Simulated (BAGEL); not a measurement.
# HF/STO-3G (density fitting with qzvpp-jkfit) run of SiHBrO (SMILES O[Si]Br)

What is the vertical singlet–triplet gap of SiHBrO at HF/STO-3G (density fitting with qzvpp-jkfit)? 

The results are computed with BAGEL 1.2.2.

4 further runs of the same task are left out: 2 that didn't finish, 2 set aside as unsound or not needed.

## (1) The structure to begin with

SiHBrO has 4 atoms, charge 0, and is taken as a singlet. SMILES: `O[Si]Br`. The coordinates come from a PBE0-D4/def2-TZVP relaxation.

Bond lengths: O1–Si2 1.636 Å, Si2–Br3 2.289 Å, O1–H4 0.963 Å. Angles: O1–Si2–Br3 101.2°, Si2–O1–H4 120.7°.

## (2) A single-point energy at HF/STO-3G (density fitting with qzvpp-jkfit)

The input, input.json:

```json
{ "bagel" : [

{
  "title" : "molecule",
  "basis" : "sto-3g",
  "df_basis" : "qzvpp-jkfit",
  "angstrom" : true,
  "geometry" : [
    { "atom" : "O", "xyz" : [      -0.885200,       0.465100,      -0.454500 ] },
    { "atom" : "Si", "xyz" : [      -0.590500,      -0.799600,       0.539800 ] },
    { "atom" : "Br", "xyz" : [       1.692600,      -0.725200,       0.691600 ] },
    { "atom" : "H", "xyz" : [      -0.161400,       0.999400,      -0.797200 ] }
  ]
},

{ "title" : "hf" },

{ "title" : "print", "file" : "orbitals.molden", "orbitals" : true }

]}
```

The run is started by

```console
$ BAGEL_NUM_THREADS=1 BAGEL input.json > input.out
```

Log:

```text
* using 1 threads per process

  ===============================================================
  ===============================================================

  *** Geometry ***

  { "atom" : "O", "xyz" : [     -1.672786,      0.878912,     -0.858881 ] },
  { "atom" : "Si", "xyz" : [     -1.115883,     -1.511025,      1.020074 ] },
  { "atom" : "Br", "xyz" : [      3.198550,     -1.370429,      1.306935 ] },
  { "atom" : "H", "xyz" : [     -0.305002,      1.888592,     -1.506490 ] },

  Number of auxiliary basis functions:      489

  Since a DF basis is specified, we compute 2- and 3-index integrals:
    o Being stored without compression. Storage requirement is 0.004 GB

  Number of basis functions:       33
  Number of electrons      :       58

    * METHOD: MOLECULE                             0.18

  *** RHF ***

  === Nuclear Repulsion ===
   211.8400141371

      * DIIS with orbital gradients will be used.

  === RHF iteration (sto-3g) ===
      0      -2904.65897522          0.01236385           0.03
      1      -2904.71821612          0.00524672           0.03
      2      -2904.72680447          0.00079418           0.03
      3      -2904.72721132          0.00017041           0.03
      4      -2904.72723946          0.00005425           0.03
      5      -2904.72724258          0.00001155           0.03
      6      -2904.72724270          0.00000212           0.03
      7      -2904.72724271          0.00000060           0.03
      8      -2904.72724271          0.00000011           0.03
      9      -2904.72724271          0.00000003           0.03
     10      -2904.72724271          0.00000001           0.03
    * SCF iteration converged.

    * Permanent dipole moment:
           (    0.730383,    -0.168520,     0.195791) a.u.

    * METHOD: HF                                   0.48

    * METHOD: PRINT                                0.00

  ===============================================================
```

Run time: 0.79 s. Hardware: 1 thread of Arm Neoverse V1, shared host.

## (3) The triplet at the same level

The input, calc.json:

```json
{ "bagel" : [

{
  "title" : "molecule",
  "basis" : "sto-3g",
  "df_basis" : "qzvpp-jkfit",
  "angstrom" : true,
  "geometry" : [
    { "atom" : "O", "xyz" : [   -0.885200,    0.465100,   -0.454500 ] },
    { "atom" : "Si", "xyz" : [   -0.590500,   -0.799600,    0.539800 ] },
    { "atom" : "Br", "xyz" : [    1.692600,   -0.725200,    0.691600 ] },
    { "atom" : "H", "xyz" : [   -0.161400,    0.999400,   -0.797200 ] }
  ]
},
{ "title" : "uhf", "nopen" : 2 },
{ "title" : "print", "file" : "orbitals.molden", "orbitals" : true }

]}
```

The run is started by

```console
$ BAGEL_NUM_THREADS=1 BAGEL calc.json > calc.out
```

Log:

```text
* using 1 threads per process

  ===============================================================
  ===============================================================

  *** Geometry ***

  { "atom" : "O", "xyz" : [     -1.672786,      0.878912,     -0.858881 ] },
  { "atom" : "Si", "xyz" : [     -1.115883,     -1.511025,      1.020074 ] },
  { "atom" : "Br", "xyz" : [      3.198550,     -1.370429,      1.306935 ] },
  { "atom" : "H", "xyz" : [     -0.305002,      1.888592,     -1.506490 ] },

  Number of auxiliary basis functions:      489

  Since a DF basis is specified, we compute 2- and 3-index integrals:
    o Being stored without compression. Storage requirement is 0.004 GB

  Number of basis functions:       33
  Number of electrons      :       58

    * METHOD: MOLECULE                             0.18

  *** Open-shell HF ***

  === Nuclear Repulsion ===
   211.8400141371

      * DIIS with orbital gradients will be used.

  === UHF iteration (sto-3g) ===
      0      -2904.56851550          0.02095153           0.07
      1      -2904.61955049          0.00528960           0.06
      2      -2904.62443950          0.00199270           0.06
      3      -2904.62523078          0.00081665           0.06
      4      -2904.62564628          0.00020675           0.06
      5      -2904.62571823          0.00004824           0.06
      6      -2904.62572777          0.00001889           0.06
      7      -2904.62572908          0.00000503           0.06
      8      -2904.62572911          0.00000192           0.06
      9      -2904.62572912          0.00000061           0.06
     10      -2904.62572913          0.00000019           0.06
     11      -2904.62572913          0.00000005           0.06
     12      -2904.62572913          0.00000001           0.06
     13      -2904.62572913          0.00000001           0.06
    * SCF iteration converged.

    * S^2 (UHF) is 2.0025

    * Permanent dipole moment:
           (    0.833815,     0.372949,    -0.208954) a.u.

    * METHOD: UHF                                  1.00

    * METHOD: PRINT                                0.00

  ===============================================================
```

Wall time 1.3 s (1 thread of Arm Neoverse V1, shared host).

## (4) Outcome

Level: HF/STO-3G (density fitting with qzvpp-jkfit).

```
                                        quantity           value
                           singlet: total energy  -2904.72724 Eh
                          singlet: dipole moment          1.97 D
                            singlet: HOMO energy        -6.88 eV
                            singlet: LUMO energy         5.75 eV
                          singlet: HOMO–LUMO gap        12.63 eV
                           triplet: total energy  -2904.62573 Eh
                          triplet: dipole moment          2.38 D
                                   triplet: ⟨S²⟩           2.002
vertical energy of the triplet above the singlet        2.762 eV
```

At this shape the triplet lies 2.76 eV (267 kJ/mol) above the singlet. In a minimal basis such a difference can be off by several eV, whatever the method.
